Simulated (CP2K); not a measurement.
**C3H6BrN (SMILES C/C(N)=C/Br) at GFN1-xTB**

Aim: the energy difference between two shapes of C3H6BrN at GFN1-xTB, from 2 runs. 

The results are computed with CP2K 2026.2.

1 further run of the same task is left out (set aside as unsound or not needed).

## Step 1: Starting point

C3H6BrN: 11 atoms, total charge 0, spin state singlet. SMILES: `C/C(N)=C/Br`. Geometry: a rough force-field guess. This is one conformer, not always the lowest.

Bond lengths: C1–C2 1.473 Å, C2–N3 1.368 Å, C2–C4 1.359 Å, C4–Br5 1.806 Å, C1–H6 1.174 Å, C1–H7 1.085 Å, C1–H8 1.054 Å, N3–H9 1.023 Å, N3–H10 1.020 Å, C4–H11 1.138 Å. Some angles: C1–C2–N3 116.2°, C1–C2–C4 122.1°, N3–C2–C4 121.6°, C2–C4–Br5 129.9°, C2–C1–H6 108.3°, C2–C1–H7 112.4°, C2–C1–H8 113.7°, C2–N3–H9 117.5°, C2–N3–H10 114.1°, C2–C4–H11 115.6°.

## Step 2: Energy and forces at GFN1-xTB

The input, molecule.inp:

```
&GLOBAL
    PROJECT_NAME molecule
    RUN_TYPE ENERGY_FORCE
    PRINT_LEVEL MEDIUM
&END

&FORCE_EVAL
    METHOD QS
    &DFT
        &QS
            METHOD XTB
            EPS_DEFAULT 1.0E-10
            &XTB
                GFN_TYPE 1
                CHECK_ATOMIC_CHARGES F
            &END
        &END
        &POISSON
            PERIODIC NONE
            POISSON_SOLVER ANALYTIC
        &END
        &SCF
            SCF_GUESS ATOMIC
            EPS_SCF 1.0E-06
            MAX_SCF 80
            ADDED_MOS 2
            &DIAGONALIZATION
                ALGORITHM STANDARD
            &END
            &MIXING
                METHOD BROYDEN_MIXING
                ALPHA 0.4
                NBUFFER 8
            &END
            &SMEAR ON
                METHOD FERMI_DIRAC
                ELECTRONIC_TEMPERATURE [K] 300
            &END
        &END
        &PRINT
            &MOMENTS
                PERIODIC F
                REFERENCE COM
                MAX_MOMENT 1
            &END
            &MO ON
                ENERGIES T
                OCCUPATION_NUMBERS T
                NDIGITS 6
                &EACH
                    QS_SCF 0
                &END
                ADD_LAST NUMERIC
            &END
            &HIRSHFELD OFF
            &END
        &END
    &END
    &SUBSYS
        &CELL
            ABC 11.9 11.8 11.7
            PERIODIC NONE
        &END
        &COORD
            C     -1.114300    -0.158400     0.732400
            C      0.148500    -0.017700    -0.012000
            N      0.885300     1.104400     0.253700
            C      0.588700    -0.971400    -0.873700
            Br     2.088900    -1.020800    -1.877400
            H     -1.803400     0.753600     0.465200
            H     -0.968000    -0.107900     1.806800
            H     -1.671600    -1.011700     0.464600
            H      0.376600     1.956800     0.500000
            H      1.652900     1.264200    -0.399500
            H     -0.118300    -1.848100    -1.039400
        &END
        &TOPOLOGY
            &CENTER_COORDINATES
            &END
        &END
    &END
    &PRINT
        &FORCES ON
        &END
    &END
&END
```

On the command line:

```
$ OMP_NUM_THREADS=1 cp2k.psmp -i molecule.inp -o molecule.out
```

The log of the run:

```text
CP2K| version string:                                       CP2K version 2026.2
 CP2K| Input file name                                              molecule.inp

 GLOBAL| Basis set file name                                           BASIS_SET
 GLOBAL| Potential file name                                           POTENTIAL
 GLOBAL| Coordinate file name                                      __STD_INPUT__
 GLOBAL| Method name                                                        CP2K
 GLOBAL| Project name                                                   molecule
 GLOBAL| Run type                                                   ENERGY_FORCE
 GLOBAL| FFT library                                                       FFTW3
 GLOBAL| Diagonalization library                                       ScaLAPACK
 GLOBAL| Global print level                                               MEDIUM
 GLOBAL| Total number of message passing processes                             1
 GLOBAL| Number of threads for this process                                    1
 GLOBAL| CPU model name                                                  UNKNOWN

 CELL| Volume [angstrom^3]:                                          1642.914000
 CELL| Vector a [angstrom]:      11.900     0.000     0.000   |a| =    11.900000
 CELL| Vector b [angstrom]:       0.000    11.800     0.000   |b| =    11.800000
 CELL| Vector c [angstrom]:       0.000     0.000    11.700   |c| =    11.700000
 CELL| Angle (b,c), alpha [degree]:                                    90.000000
 CELL| Angle (a,c), beta  [degree]:                                    90.000000
 CELL| Angle (a,b), gamma [degree]:                                    90.000000
 CELL| Numerically orthorhombic:                                             YES
 CELL| Periodicity                                                          NONE

 GENERATE|  Preliminary Number of Bonds generated:                             0
 GENERATE|  Achieved consistency in connectivity generation.

 xTB| Parameter file                                             xTB1_parameters
 xTB| Basis expansion STO-NG                                                   6
 xTB| Basis expansion STO-NG for Hydrogen                                      4
 xTB| Repulsive pair potential accuracy                               0.1000E-09
 xTB| Repulsive enhancement factor                                      0.000000
 xTB| Halogen interaction potential                                            T
 xTB| Halogen interaction potential cutoff radius                         20.000
 xTB| Nonbonded interactions                                                   F
 xTB| vdW potential type:                                              DFTD3(BJ)
 xTB| D3 Dispersion: Parameter                                         dftd3.dat
 xTB| Huckel constants ks kp kd                        1.850     2.250     2.000
 xTB| Huckel constants ksp k2sh                                  2.080     2.850
 xTB| Mataga-Nishimoto exponent                                            2.000
 xTB| Repulsion potential exponent                                         1.500
 xTB| Coordination number scaling kcn(s) kcn(p) kc     0.006    -0.003    -0.005
 xTB| Electronegativity scaling                                           -0.007
 xTB| Halogen potential scaling kxr kx2                          1.300     0.440
 xTB| SCC mixer:                                                       AUTO
 xTB| tblite accuracy:                                                 1.000E+00
 xTB| tblite SCC mixer damping:                                            0.400
 xTB| tblite SCC mixer iterations:                                           250
 xTB| tblite SCC mixer memory:                                               250
 xTB| tblite SCC mixer solver:                                         GVD
 xTB| tblite SCC mixer omega0:                                         1.000E-02
 xTB| tblite SCC mixer min weight:                                     1.000E+00
 xTB| tblite SCC mixer max weight:                                     1.000E+05
 xTB| tblite SCC mixer weight factor:                                  1.000E-02

 vdW POTENTIAL|                                                   Pair Potential
 vdW POTENTIAL|          DFT-D3 (Version 3.1)
 vdW POTENTIAL|          Potential Form: S. Grimme et al, JCP 132: 154104 (2010)
 vdW POTENTIAL|          BJ Damping: S. Grimme et al, JCC 32: 1456 (2011)
 vdW POTENTIAL|          Cutoff Radius [Bohr]:                             15.00
 vdW POTENTIAL|          s6 Scaling Factor:                               1.0000
 vdW POTENTIAL|          a1 Damping Factor:                               0.6300
 vdW POTENTIAL|          s8 Scaling Factor:                               2.4000
 vdW POTENTIAL|          a2 Damping Factor:                               5.0000
 vdW POTENTIAL|          Cutoff for CN calculation:                   0.1000E-05

 ATOMIC KIND INFORMATION

  1. Atomic kind: C                                     Number of atoms:       3

     Orbital Basis Set                                             Carbon_STO-6G

       Number of orbital shell sets:                                           2
       Number of orbital shells:                                               2
       Number of primitive Cartesian functions:                               12
       Number of Cartesian basis functions:                                    4
       Number of spherical basis functions:                                    4
       Norm type:                                                              2

[... 121 lines left out ...]
  Step     Update method      Time    Convergence         Total energy    Change
[... 68 lines left out ...]
  *** SCF run converged in    66 steps ***

  Core Hamiltonian energy:                                    -16.83545027300228
  Repulsive potential energy:                                   0.19082452575012
  Electronic energy:                                            0.01650660925852
  DFTB3 3rd order energy:                                      -0.00005753905787
  Dispersion energy:                                           -0.00401262191809
  Correction for halogen bonding:                              -0.00000002324022
  Electronic entropic energy:                                  -0.00000000000000
  Fermi energy:                                                -0.25814754697241

  Total energy:                                               -16.63218929896960
  Total energy (extrapolated to T->0):                        -16.63218929896960

 MULLIKEN POPULATION ANALYSIS

  # Atom   Element   Kind        Atomic population                    Net charge
       1     C          1                 4.088187                     -0.088187
       2     C          1                 3.866608                      0.133392
       4     C          1                 4.061549                     -0.061549
[... 7 lines of this table left out ...]
      11     H          4                 0.989267                      0.010733
 # Total charge                          30.000000                      0.000000

 TB_DIPOLE| Dipole type                                             non-periodic
 TB_DIPOLE| Ref. Point [Bohr]      13.36743032       9.95077632       9.08601120
 TB_DIPOLE| Moment [a.u.]          -0.39920157       0.56735138       0.28570504
 TB_DIPOLE| Moment [Debye]         -1.01466908       1.44206322       0.72618971
 TB_DIPOLE| Derivative [a.u.]       0.00000000       0.00000000       0.00000000

 MO| EIGENVALUES AND OCCUPATION NUMBERS
 MO|
 MO|  Index      Eigenvalue [a.u.]        Eigenvalue [eV]             Occupation
 MO|      1              -0.770631             -20.969936               2.000000
 MO|      2              -0.700855             -19.071228               2.000000
 MO|      3              -0.652940             -17.767414               2.000000
[... 13 lines of this table left out ...]
 MO|     17              -0.200290              -5.450180               0.000000
 MO| Sum:                                                              30.000000
 MO| E(Fermi):           -0.258148 a.u.         -7.024552 eV
 MO| Band gap:            0.142672 a.u.          3.882314 eV

 ENERGY| Total FORCE_EVAL ( QS ) energy [hartree]            -16.632189478679912

 FORCES| Atomic forces [hartree/bohr]
 FORCES|   Atom     x               y               z               |f|
 FORCES|      1 -2.87062248E-02  5.37412947E-02 -1.54882443E-03   6.09472965E-02
 FORCES|      2  1.74915734E-02 -2.13139514E-02 -2.49407298E-02   3.71790219E-02
 FORCES|      3  1.21001667E-02  2.35699729E-02  2.89533121E-03   2.66522156E-02
[... 8 lines of this table left out ...]
 FORCES| Sum     1.97758476E-16  5.93275429E-16  1.68268177E-16
 FORCES| Total atomic force                                       6.47609704E-16

 MEMORY| Estimated peak process memory [MiB]                                 152

 -------------------------------------------------------------------------------
 ----                             MULTIGRID INFO                            ----
 -------------------------------------------------------------------------------
 total grid count     :          3422              cutoff [a.u.]            1.00

 -------------------------------------------------------------------------------
 -                                                                             -
 -                                T I M I N G                                  -
 -                                                                             -
 -------------------------------------------------------------------------------
 SUBROUTINE                       CALLS  ASD         SELF TIME        TOTAL TIME
                                MAXIMUM       AVERAGE  MAXIMUM  AVERAGE  MAXIMUM
 CP2K                                 1  1.0    0.004    0.004    0.180    0.180
 qs_forces                            1  2.0    0.000    0.000    0.099    0.099
 qs_energies                          1  3.0    0.000    0.000    0.097    0.097
 scf_env_do_scf                       1  4.0    0.000    0.000    0.092    0.092
 scf_env_do_scf_inner_loop           66  5.0    0.003    0.003    0.092    0.092
 qs_init_subsys                       1  2.0    0.002    0.002    0.076    0.076
 qs_scf_new_mos                      66  6.0    0.000    0.000    0.070    0.070
 qs_dispersion_pairpot_init           1  3.0    0.068    0.068    0.068    0.068
 cp_dbcsr_plus_fm_fm_t               68  8.0    0.001    0.001    0.042    0.042
 calculate_dm_sparse                 67  7.0    0.000    0.000    0.041    0.041
 dbcsr_multiply_generic              68  9.0    0.002    0.002    0.031    0.031
 eigensolver                         67  7.0    0.004    0.004    0.019    0.019
 make_m2s                           136 10.0    0.001    0.001    0.016    0.016
 qs_ks_update_qs_env                 66  6.0    0.000    0.000    0.014    0.014
 rebuild_ks_matrix                   67  7.0    0.000    0.000    0.013    0.013
 -------------------------------------------------------------------------------

 -------------------------------------------------------------------------------
```

Run time: 0.4 s. Hardware: 1 thread of Arm Neoverse V1, shared host.

[end of part 1 of 2]
